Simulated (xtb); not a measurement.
# CH12Si4 (SMILES [SiH3]C[SiH2][SiH2][SiH3]): levels of theory compared

Aim: a comparison of 3 runs (GFN2-xTB, GFN0-xTB, GFN1-xTB) of CH12Si4. 

The calculation is run with xtb 6.7.1.

4 further runs of the same task are left out: 4 set aside as unsound or not needed.

## 1. Starting point

CH12Si4: 17 atoms, total charge 0, spin state singlet. SMILES: `[SiH3]C[SiH2][SiH2][SiH3]`. The Si5–H17 distance was set to 2.641 Å, away from the relaxed value. At this shape a bond of the SMILES string is far longer than usual.

Bond lengths: Si1–C2 1.897 Å, C2–Si3 1.907 Å, Si3–Si4 2.317 Å, Si4–Si5 2.315 Å, Si1–H6 1.466 Å, Si1–H7 1.465 Å, Si1–H8 1.466 Å, C2–H9 1.090 Å, C2–H10 1.091 Å, Si3–H11 1.470 Å, Si3–H12 1.475 Å, Si4–H13 1.474 Å, Si4–H14 1.474 Å, Si5–H15 1.467 Å, Si5–H16 1.465 Å. Some angles: Si1–C2–Si3 115.7°, C2–Si3–Si4 110.2°, Si3–Si4–Si5 115.2°, Si1–C2–H9 108.6°, Si1–C2–H10 108.8°, Si3–C2–H9 108.7°, Si3–C2–H10 108.8°, C2–Si1–H6 110.2°, C2–Si1–H7 109.7°, C2–Si1–H8 109.4°.

## 2. Energy and gradient at GFN2-xTB (run 1)

coord

```
$coord angs
     0.9813090     0.2078470    -1.4509370  Si
     1.4042590    -0.4695830     0.2693130  C
     0.8955490    -2.2784030     0.5931030  Si
    -1.4120610    -2.4802030     0.5503430  Si
    -2.5605310    -0.9473130     1.8512630  Si
     1.4757690     1.5814570    -1.5896470  H
     1.6084090    -0.6264230    -2.4783770  H
    -0.4738210     0.1993570    -1.6327170  H
     2.4792090    -0.3747830     0.4260430  H
     0.9364690     0.1666270     1.0226330  H
     1.6204890    -3.1163930    -0.3736270  H
     1.4446990    -2.6535730     1.9097330  H
    -1.7831310    -3.8455830     0.9631930  H
    -1.9055210    -2.4157830    -0.8370870  H
    -2.1542910    -1.0281230     3.2590030  H
    -4.0189510    -1.0875830     1.8430830  H
    -2.0645800     1.5327300     1.0897600  H
$end
```

On the command line:

```bash
xtb coord --grad --uhf 0 --json > run.log 2> xtb.err
```

The log of the run:

```text
* xtb version 6.7.1
[...]
          :  # basis functions                  56          :
[...]
          :  # electrons                        32          :
[...]
          :  Hamiltonian                  GFN2-xTB          :
[...]
          :  net charge                          0          :
          :  unpaired electrons                  0          :
[...]
   *** convergence criteria satisfied after 16 iterations ***
[...]
         ::                     SUMMARY                     ::
         :::::::::::::::::::::::::::::::::::::::::::::::::::::
         :: total energy             -15.049336546362 Eh    ::
         :: gradient norm              0.049829411595 Eh/a0 ::
         :: HOMO-LUMO gap              1.655589047694 eV    ::
         ::.................................................::
         :: SCC energy               -15.199610724682 Eh    ::
         :: -> isotropic ES            0.049500580442 Eh    ::
         :: -> anisotropic ES          0.001230371880 Eh    ::
         :: -> anisotropic XC          0.011435790539 Eh    ::
         :: -> dispersion             -0.017233998828 Eh    ::
         :: repulsion energy           0.150274178320 Eh    ::
         :: add. restraining           0.000000000000 Eh    ::
         :: total charge              -0.000000000000 e     ::
         :::::::::::::::::::::::::::::::::::::::::::::::::::::
[...]
        16        2.0000           -0.3492578              -9.5038 (HOMO)
        17                         -0.2884160              -7.8482 (LUMO)
[...]
     #   Z          covCN         q      C6AA      α(0)
     1  14 Si       3.671     0.450    98.600    19.028
     2   6 C        3.598    -0.258    26.478     7.446
     3  14 Si       3.689     0.377   100.301    19.184
     4  14 Si       3.713     0.299   102.196    19.357
     5  14 Si       2.777     0.419   178.075    29.301
     6   1 H        0.917    -0.101     5.610     3.705
     7   1 H        0.918    -0.116     6.142     3.876
     8   1 H        0.917    -0.116     6.177     3.887
     9   1 H        0.925     0.010     2.883     2.655
    10   1 H        0.924     0.011     2.881     2.655
    11   1 H        0.916    -0.106     5.769     3.757
    12   1 H        0.915    -0.120     6.317     3.931
    13   1 H        0.915    -0.121     6.373     3.949
    14   1 H        0.915    -0.127     6.595     4.017
[...]
molecular dipole:
                 x           y           z       tot (Debye)
 q only:       -0.055      -1.577       0.198
   full:       -0.042      -1.347       0.367       3.551
molecular quadrupole (traceless):
[...]
          | TOTAL ENERGY              -15.049336546362 Eh   |
          | GRADIENT NORM               0.049829411595 Eh/α |
          | HOMO-LUMO GAP               1.655589047694 eV   |
           -------------------------------------------------
[...]
```

Standard error:

```text
normal termination of xtb
```

Wall time 0.037 s (1 thread of Intel Xeon 6975P-C (Granite Rapids), shared host).

## 3. Energy and forces at GFN0-xTB (run 2)

xtb.inp

```
$chrg 0
$spin 0
$end
```

coord

```
$coord
      1.854405253630      0.392773905825     -2.741873554086  si
      2.653664918041     -0.887383262780      0.508927811801  c
      1.692342341182     -4.305557671526      1.120802233694  si
     -2.668408561265     -4.686904403475      1.039997544605  si
     -4.838702323614     -1.790162124298      3.498380054653  si
      2.788799233213      2.988520607872     -3.003997464833  h
      3.039452506383     -1.183767908166     -4.683453763572  h
     -0.895391922096      0.376730131027     -3.085387969021  h
      4.685026015707     -0.708237226166      0.805104587314  h
      1.769669934202      0.314879394968      1.932496296004  h
      3.062280397969     -5.889129266701     -0.706052702766  h
      2.730085442521     -5.014526221702      3.608872341160  h
     -3.369629234330     -7.267098659517      1.820170975157  h
     -3.600912814723     -4.565168246527     -1.581865172485  h
     -4.071019982746     -1.942870892429      6.158623109334  h
     -7.594716698291     -2.055234007799      3.482922094954  h
     -3.901490762380      2.896439922998      2.059347941572  h
$end
```

On the command line:

```bash
xtb coord --gfn 0 --grad -I xtb.inp -P 1 > coord.out 2> xtb.err
```

The log of the run:

```text
* xtb version 6.7.1
[...]
          :  # basis functions                  68          :
[...]
          :  # electrons                        32          :
[...]
 Zeroth order Hamiltonian       ...        0 min,  0.000 sec (  8.625%)
[...]
         ::                     SUMMARY                     ::
         :::::::::::::::::::::::::::::::::::::::::::::::::::::
         :: total energy             -16.046523869669 Eh    ::
         :: gradient norm              0.026911922652 Eh/a0 ::
         :: HOMO-LUMO gap              1.531986316040 eV    ::
         ::.................................................::
         :: H0 energy                -16.103367949267 Eh    ::
         :: repulsion energy           0.178700488615 Eh    ::
         :: electrostat energy        -0.115592036622 Eh    ::
         :: -> Gsolv                   0.000000000000 Eh    ::
         ::    -> Gsasa                0.000000000000 Eh    ::
         ::    -> Gshift               0.000000000000 Eh    ::
         :: dispersion energy         -0.006264372395 Eh    ::
         :: short-range corr.          0.000000000000 Eh    ::
         :: add. restraining           0.000000000000 Eh    ::
         :: total charge              -0.000000000000 e     ::
         :::::::::::::::::::::::::::::::::::::::::::::::::::::
[...]
        16        2.0000           -0.3702684             -10.0755 (HOMO)
        17                         -0.3139690              -8.5435 (LUMO)
[...]
     #   Z          covCN         q      C6AA      α(0)
     1  14 si       3.671     0.523   136.747    21.627
     2   6 c        3.598    -0.704    44.413     9.740
     3  14 si       3.689     0.419   140.215    21.892
     4  14 si       3.713     0.271   145.458    22.289
     5  14 si       2.777     0.348   206.539    30.801
     6   1 h        0.917    -0.117     6.197     3.894
     7   1 h        0.918    -0.119     6.296     3.925
     8   1 h        0.917    -0.130     6.765     4.068
     9   1 h        0.925     0.173     1.245     1.745
    10   1 h        0.924     0.152     1.379     1.836
    11   1 h        0.916    -0.113     6.039     3.844
    12   1 h        0.915    -0.120     6.310     3.929
    13   1 h        0.915    -0.124     6.483     3.982
    14   1 h        0.915    -0.120     6.308     3.928
[...]
     #   Z sym  total        # sym  WBO       # sym  WBO       # sym  WBO
 ---------------------------------------------------------------------------
     1  14 si   3.803 --     2 c    0.964     6 h    0.891     7 h    0.888
                             8 h    0.883
     2   6 c    3.829 --     1 si   0.964     3 si   0.936     9 h    0.921
                            10 h    0.921
     3  14 si   3.958 --     4 si   0.979     2 c    0.936    12 h    0.859
                            11 h    0.858
     4  14 si   3.855 --     3 si   0.979     5 si   0.958    14 h    0.835
                            13 h    0.833
     5  14 si   3.212 --     4 si   0.958    15 h    0.872    16 h    0.871
                            17 h    0.338
     6   1 h    0.906 --     1 si   0.891
     7   1 h    0.908 --     1 si   0.888
     8   1 h    0.909 --     1 si   0.883
[...]
          | TOTAL ENERGY              -16.046523869669 Eh   |
          | GRADIENT NORM               0.026911922652 Eh/α |
          | HOMO-LUMO GAP               1.531986316040 eV   |
           -------------------------------------------------
[...]
```

Standard error:

```text
normal termination of xtb
```

Run time: 0.033 s. Hardware: 1 thread of Intel Xeon 6975P-C (Granite Rapids), shared host.

## 4. Energy and gradient at GFN1-xTB (run 3)

.CHRG

```
0
```

.UHF

```
0
```

struc.tmol

```
$coord
      1.854405253630      0.392773905825     -2.741873554086  si
      2.653664918041     -0.887383262780      0.508927811801  c
      1.692342341182     -4.305557671526      1.120802233694  si
     -2.668408561265     -4.686904403475      1.039997544605  si
     -4.838702323614     -1.790162124298      3.498380054653  si
      2.788799233213      2.988520607872     -3.003997464833  h
      3.039452506383     -1.183767908166     -4.683453763572  h
     -0.895391922096      0.376730131027     -3.085387969021  h
      4.685026015707     -0.708237226166      0.805104587314  h
      1.769669934202      0.314879394968      1.932496296004  h
      3.062280397969     -5.889129266701     -0.706052702766  h
      2.730085442521     -5.014526221702      3.608872341160  h
     -3.369629234330     -7.267098659517      1.820170975157  h
     -3.600912814723     -4.565168246527     -1.581865172485  h
     -4.071019982746     -1.942870892429      6.158623109334  h
     -7.594716698291     -2.055234007799      3.482922094954  h
     -3.901490762380      2.896439922998      2.059347941572  h
$end
```

On the command line:

```bash
xtb struc.tmol --json --gfn 1 --grad -P 1 | tee run.log
```

The log of the run:

```text
* xtb version 6.7.1
[...]
          :  # basis functions                  68          :
[...]
          :  # electrons                        32          :
[...]
          :  Hamiltonian                  GFN1-xTB          :
[...]
          :  net charge                          0          :
          :  unpaired electrons                  0          :
[...]
   *** convergence criteria satisfied after 11 iterations ***
[...]
         ::                     SUMMARY                     ::
         :::::::::::::::::::::::::::::::::::::::::::::::::::::
         :: total energy             -15.870677621346 Eh    ::
         :: gradient norm              0.070977857599 Eh/a0 ::
         :: HOMO-LUMO gap              2.291654732263 eV    ::
         ::.................................................::
         :: SCC energy               -16.015552338920 Eh    ::
         :: -> electrostatic           0.017867821155 Eh    ::
         :: repulsion energy           0.153428056107 Eh    ::
         :: dispersion energy         -0.008553338533 Eh    ::
         :: halogen bond corr.         0.000000000000 Eh    ::
         :: add. restraining           0.000000000000 Eh    ::
         :: total charge               0.000000000000 e     ::
         :::::::::::::::::::::::::::::::::::::::::::::::::::::
[...]
        16        2.0000           -0.3951250             -10.7519 (HOMO)
        17                         -0.3109082              -8.4602 (LUMO)
[...]
     #   Z sym  total        # sym  WBO       # sym  WBO       # sym  WBO
 ---------------------------------------------------------------------------
     1  14 si   4.101 --     2 c    1.036     6 h    0.932     7 h    0.932
                             8 h    0.924     3 si   0.132
     2   6 c    3.944 --     1 si   1.036     3 si   1.018     9 h    0.878
                            10 h    0.876
     3  14 si   4.249 --     2 c    1.018     4 si   0.983    12 h    0.901
                            11 h    0.901     1 si   0.132     5 si   0.100
     4  14 si   4.153 --     5 si   1.005     3 si   0.983    14 h    0.882
                            13 h    0.879    17 h    0.113
     5  14 si   3.814 --     4 si   1.005    15 h    0.900    16 h    0.896
                            17 h    0.793     3 si   0.100
     6   1 h    0.989 --     1 si   0.932
     7   1 h    0.989 --     1 si   0.932
     8   1 h    0.990 --     1 si   0.924
[...]
          | TOTAL ENERGY              -15.870677621346 Eh   |
          | GRADIENT NORM               0.070977857599 Eh/α |
          | HOMO-LUMO GAP               2.291654732263 eV   |
           -------------------------------------------------
[...]
```

Standard error:

```text
normal termination of xtb
```

Run time: 0.041 s. Hardware: 1 thread of Intel Xeon 6975P-C (Granite Rapids), shared host.

## 5. The series

| run | level | energy (Eh) | dipole moment (D) | HOMO energy (eV) | LUMO energy (eV) | wall time |
| --- | --- | --- | --- | --- | --- | --- |
| 1 | GFN2-xTB | -15.049337 | 3.55 | -9.50 | -7.85 | 0.037 s |
| 2 | GFN0-xTB | -16.046524 | 8.31 | -10.08 | -8.54 | 0.033 s |
| 3 | GFN1-xTB | -15.870678 | 2.35 | -10.75 | -8.46 | 0.041 s |

## 6. Results

| quantity | value |
| --- | --- |
| run 3: total energy | -15.87068 Eh |
| run 3: dipole moment | 2.35 D |
| run 3: HOMO energy | -10.75 eV |
| run 3: LUMO energy | -8.46 eV |
| run 3: HOMO–LUMO gap | 2.29 eV |
| run 3: dispersion energy | -22.46 kJ/mol |
| run 3: largest force on an atom | 2.772 eV/Å |

In words: The dipole moment (its size) runs from 2.35 D (GFN1-xTB) to 8.31 D (GFN0-xTB). The HOMO–LUMO gap runs from 1.53 eV (GFN0-xTB) to 2.29 eV (GFN1-xTB). Force-field and semi-empirical energies have zeros of their own, so their totals don't compare. All runs together took 0.11 s, the longest 0.041 s.
